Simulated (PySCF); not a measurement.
**SbH3 (stibine): levels of theory compared**

Aim: a comparison of 3 runs (UPBE0/STO-3G, UMP2/STO-3G, BCCD(T)/STO-3G) of SbH3 (stibine). 

Program for the calculation: PySCF 2.14.0.

4 further runs of the same task are left out: 4 set aside as unsound or not needed.

**1. The molecule**

SbH3: 4 atoms, total charge 0, spin state singlet. As SMILES, `[SbH3]`. The Sb1–H4 distance was set to 2.561 Å, away from the relaxed value. At this shape a bond of the SMILES string is far longer than usual.

Bond lengths: Sb1–H2 1.707 Å, Sb1–H3 1.707 Å. Angles: H2–Sb1–H3 91.4°.

**2. The energy at UPBE0/STO-3G (run 1)**

Contents of calc.py:

```python
from pyscf import gto, dft

mol = gto.M(
    atom='''
Sb     0.814937    -1.075622    -0.347604
H      1.202537    -0.693622     1.270796
H     -0.680463    -1.750222     0.125796
H     -0.261000     1.221900    -0.698300
''',
    spin=0,
    verbose=3,
    basis='sto-3g',
    charge=0,
    max_memory=1860,
)

mf = dft.UKS(mol, xc='pbe0')
mf.conv_tol = 1e-10
mf.grids.level = 5
mf.kernel()
if not mf.converged:
    mf = mf.newton().run(mf.mo_coeff, mf.mo_occ)
for _ in range(3):
    mo, _, stable, _ = mf.stability(return_status=True)
    if stable:
        break
    mf.kernel(mf.make_rdm1(mo, mf.mo_occ))

e_tot = mf.e_tot
print('Final energy', e_tot)
```

On the command line:

```bash
$ OMP_NUM_THREADS=1 python calc.py
```

Output:

```text
converged SCF energy = -6254.80643821098  <S^2> = 7.6099127e-12  2S+1 = 1
<class 'pyscf.dft.uks.UKS'> wavefunction has an internal instability
converged SCF energy = -6254.80800990224  <S^2> = 0.27191555  2S+1 = 1.4448745
<class 'pyscf.dft.uks.UKS'> wavefunction is stable in the internal stability analysis
Final energy -6254.808009902235
```

Wall time 22 s (1 thread of Arm Neoverse V1, shared host); peak memory 0.36 GiB.

**3. The energy at UMP2/STO-3G (run 2)**

Contents of start.xyz:

```xyz
4

Sb     0.814937    -1.075622    -0.347604
H      1.202537    -0.693622     1.270796
H     -0.680463    -1.750222     0.125796
H     -0.261000     1.221900    -0.698300
```

Contents of job.py:

```python
from pyscf import gto, scf, mp

system = gto.Mole()
system.atom = 'start.xyz'
system.charge = 0
system.spin = 0
system.max_memory = 1860
system.verbose = 4
system.basis = 'sto-3g'
system.build()

hf = scf.UHF(system)
hf.conv_tol = 1e-10
hf.kernel()
if not hf.converged:
    hf = hf.newton().run(hf.mo_coeff, hf.mo_occ)
for _ in range(3):
    mo, _, stable, _ = hf.stability(return_status=True)
    if stable:
        break
    hf.kernel(hf.make_rdm1(mo, hf.mo_occ))

pt = mp.MP2(hf, frozen=18).run()
e_final = pt.e_tot
print(f'total energy: {e_final:.8f} hartree')
```

On the command line:

```bash
$ OMP_NUM_THREADS=1 python job.py
```

Output:

```text
PySCF version 2.14.0

[INPUT] num. atoms = 4
[INPUT] num. electrons = 54
[INPUT] charge = 0
[INPUT] spin (= nelec alpha-beta = 2S) = 0
[INPUT] symmetry False subgroup None
[INPUT] Mole.unit = angstrom
[INPUT] Symbol           X                Y                Z      unit          X                Y                Z       unit  Magmom
[INPUT]  1 Sb     0.814937000000  -1.075622000000  -0.347604000000 AA    1.540007738775  -2.032630993557  -0.656876359803 Bohr   0.0
[INPUT]  2 H      1.202537000000  -0.693622000000   1.270796000000 AA    2.272465584656  -1.310755613973   2.401456400193 Bohr   0.0
[INPUT]  3 H     -0.680463000000  -1.750222000000   0.125796000000 AA   -1.285888707900  -3.307440237189   0.237719987566 Bohr   0.0
[INPUT]  4 H     -0.261000000000   1.221900000000  -0.698300000000 AA   -0.493218518511   2.309056351606  -1.319595752784 Bohr   0.0

nuclear repulsion = 42.7062569763148
number of shells = 14
number of NR pGTOs = 90
number of NR cGTOs = 30
basis = sto-3g
ecp = {}

[... 73 lines left out ...]
converged SCF energy = -6252.9312032649  <S^2> = 1.2114754e-12  2S+1 = 1
[... 68 lines left out ...]
converged SCF energy = -6252.97425276441  <S^2> = 0.76600973  2S+1 = 2.0159462
[... 3 lines left out ...]
******** <class 'pyscf.mp.ump2.UMP2'> ********
nocc = (np.int64(9), np.int64(9)), nmo = (12, 12)
frozen orbitals 18
E(UMP2) = -6253.00246443799  E_corr = -0.0282116735804979
E(SCS-UMP2) = -6253.00802980469  E_corr = -0.0337770402762657
E_corr(same-spin) = -8.88092542289777e-05
E_corr(oppo-spin) = -0.0281228643262689
total energy: -6253.00246444 hartree
```

Wall time 1.1 s (1 thread of Arm Neoverse V1, shared host); peak memory 0.12 GiB.

**4. The energy at BCCD(T)/STO-3G (run 3)**

Contents of run.py:

```python
from pyscf import gto, scf, cc
from pyscf.cc.bccd import bccd_kernel_

mol = gto.M(
    atom=[
    ('Sb', (0.814937, -1.075622, -0.347604)),
    ('H', (1.202537, -0.693622, 1.270796)),
    ('H', (-0.680463, -1.750222, 0.125796)),
    ('H', (-0.261000, 1.221900, -0.698300)),
],
    max_memory=1860,
    verbose=3,
    basis='sto-3g',
    spin=0,
    charge=0,
)

mf = scf.RHF(mol)
mf.conv_tol = 1e-10
mf.kernel()
if not mf.converged:
    mf = mf.newton().run(mf.mo_coeff, mf.mo_occ)

mycc = cc.CCSD(mf, frozen=18).run()
mycc = bccd_kernel_(mycc, diis=True)
e_t = mycc.ccsd_t()
energy = mycc.e_tot + e_t
print('E = %.10f Eh' % energy)
```

On the command line:

```bash
$ OMP_NUM_THREADS=1 python run.py
```

Output:

```text
converged SCF energy = -6252.93120326489
E(CCSD) = -6253.042986647061  E_corr = -0.111783382169277
BCCD loop starts.

******** <class 'pyscf.cc.ccsd.CCSD'> ********
CC2 = 0
CCSD nocc = 9, nmo = 12
frozen orbitals 18
max_cycle = 50
direct = 0
conv_tol = 1e-07
conv_tol_normt = 1e-05
diis_space = 6
diis_start_cycle = 0
diis_start_energy_diff = 1e+09
Init E_corr(CCSD) = -0.111400387842614
cycle = 1  E_corr(CCSD) = -0.11530012532885  dE = -0.00389973749  norm(t1,t2) = 0.0522388
cycle = 2  E_corr(CCSD) = -0.114811336288169  dE = 0.000488789041  norm(t1,t2) = 0.0088394
cycle = 3  E_corr(CCSD) = -0.114524501678319  dE = 0.00028683461  norm(t1,t2) = 0.00501174
cycle = 4  E_corr(CCSD) = -0.114311755572771  dE = 0.000212746106  norm(t1,t2) = 0.00265486
cycle = 5  E_corr(CCSD) = -0.114282977099456  dE = 2.87784733e-05  norm(t1,t2) = 0.000924441
cycle = 6  E_corr(CCSD) = -0.11430186568859  dE = -1.88885891e-05  norm(t1,t2) = 0.000226261
cycle = 7  E_corr(CCSD) = -0.114307903307738  dE = -6.03761915e-06  norm(t1,t2) = 6.41868e-05
cycle = 8  E_corr(CCSD) = -0.114308205633271  dE = -3.02325533e-07  norm(t1,t2) = 1.0918e-05
cycle = 9  E_corr(CCSD) = -0.114307995943594  dE = 2.09689677e-07  norm(t1,t2) = 2.6316e-06
cycle = 10  E_corr(CCSD) = -0.114307967952174  dE = 2.79914202e-08  norm(t1,t2) = 6.14013e-07
CCSD converged
E(CCSD) = -6253.04302698041  E_corr = -0.1143079679521741
BCC iter:    0  E:   -6253.043026980410  dE:   -4.033e-05  |t1|:    9.212e-03

******** <class 'pyscf.cc.ccsd.CCSD'> ********
CC2 = 0
CCSD nocc = 9, nmo = 12
frozen orbitals 18
max_cycle = 50
direct = 0
conv_tol = 1e-07
conv_tol_normt = 1e-05
diis_space = 6
diis_start_cycle = 0
diis_start_energy_diff = 1e+09
Init E_corr(CCSD) = -0.114128364704641
cycle = 1  E_corr(CCSD) = -0.113809389889106  dE = 0.000318974816  norm(t1,t2) = 0.0125788
cycle = 2  E_corr(CCSD) = -0.113875615541176  dE = -6.62256521e-05  norm(t1,t2) = 0.00158907
cycle = 3  E_corr(CCSD) = -0.113906959124965  dE = -3.13435838e-05  norm(t1,t2) = 0.000414671
cycle = 4  E_corr(CCSD) = -0.113937610644864  dE = -3.06515199e-05  norm(t1,t2) = 0.00011138
cycle = 5  E_corr(CCSD) = -0.113940441473404  dE = -2.83082854e-06  norm(t1,t2) = 1.17108e-05
cycle = 6  E_corr(CCSD) = -0.11394063593134  dE = -1.94457937e-07  norm(t1,t2) = 4.03661e-06
cycle = 7  E_corr(CCSD) = -0.113940710369322  dE = -7.44379817e-08  norm(t1,t2) = 1.50065e-06
CCSD converged
E(CCSD) = -6253.043031016436  E_corr = -0.113940710369322
BCC iter:    1  E:   -6253.043031016436  dE:   -4.036e-06  |t1|:    2.735e-03

******** <class 'pyscf.cc.ccsd.CCSD'> ********
CC2 = 0
CCSD nocc = 9, nmo = 12
frozen orbitals 18
max_cycle = 50
direct = 0
conv_tol = 1e-07
conv_tol_normt = 1e-05
diis_space = 6
diis_start_cycle = 0
diis_start_energy_diff = 1e+09
Init E_corr(CCSD) = -0.113960757027519
cycle = 1  E_corr(CCSD) = -0.114047664354767  dE = -8.69073272e-05  norm(t1,t2) = 0.00291693
cycle = 2  E_corr(CCSD) = -0.114032163399263  dE = 1.55009555e-05  norm(t1,t2) = 0.000368726
cycle = 3  E_corr(CCSD) = -0.114025441334869  dE = 6.72206439e-06  norm(t1,t2) = 9.8921e-05
cycle = 4  E_corr(CCSD) = -0.114018442750624  dE = 6.99858424e-06  norm(t1,t2) = 2.78574e-05
cycle = 5  E_corr(CCSD) = -0.114017746971476  dE = 6.95779148e-07  norm(t1,t2) = 5.61376e-06
cycle = 6  E_corr(CCSD) = -0.114017809294173  dE = -6.23226972e-08  norm(t1,t2) = 3.04958e-06
CCSD converged
E(CCSD) = -6253.043030347089  E_corr = -0.1140178092941732
BCC iter:    2  E:   -6253.043030347089  dE:    6.693e-07  |t1|:    3.539e-05

******** <class 'pyscf.cc.ccsd.CCSD'> ********
CC2 = 0
CCSD nocc = 9, nmo = 12
frozen orbitals 18
max_cycle = 50
direct = 0
conv_tol = 1e-07
conv_tol_normt = 1e-05
diis_space = 6
diis_start_cycle = 0
diis_start_energy_diff = 1e+09
Init E_corr(CCSD) = -0.114018137512401
cycle = 1  E_corr(CCSD) = -0.114018307763945  dE = -1.70251543e-07  norm(t1,t2) = 3.36582e-05
cycle = 2  E_corr(CCSD) = -0.114018315126445  dE = -7.36249987e-09  norm(t1,t2) = 5.84044e-06
CCSD converged
E(CCSD) = -6253.043030371494  E_corr = -0.1140183151264445
BCC iter:    3  E:   -6253.043030371494  dE:   -2.440e-08  |t1|:    2.919e-06
CCSD(T) correction = -0.000217758463824729
E = -6253.0432481300 Eh
```

It took 1.1 s on 1 thread of Arm Neoverse V1, shared host; peak memory 0.1 GiB.

**5. Overview of the runs**

```csv
run,level,integration grid,frozen core orbitals,energy (Eh),dipole moment (D) of the reference,HOMO energy (eV),LUMO energy (eV),wall time
1,UPBE0/STO-3G,5,–,-6254.808010,1.05,-4.37,0.37,22 s
2,UMP2/STO-3G,–,18,-6253.002464,0.88,-6.60,4.66,1.1 s
3,BCCD(T)/STO-3G,–,18,-6253.043248,–,–,–,1.1 s
```

**6. What came out**

| quantity | value |
| --- | --- |
| run 3: total energy | -6253.04325 Eh |
| run 3: correlation energy (18 core orbitals frozen) | -112.0 mEh |
| run 3: (T) correction | -0.22 mEh |

In words: In runs 1, 2, 3 the basis is minimal, so the values are rough. In runs 1, 2, 3 relativity is left out where basis or elements ask for it. Spin contamination of the reference: run 2 ⟨S²⟩ = 0.77, run 1 ⟨S²⟩ = 0.27. Where it is this large, the reference is a mixture of spin states, and values that rest on it are in doubt. All runs together took 24 s, the longest 22 s.
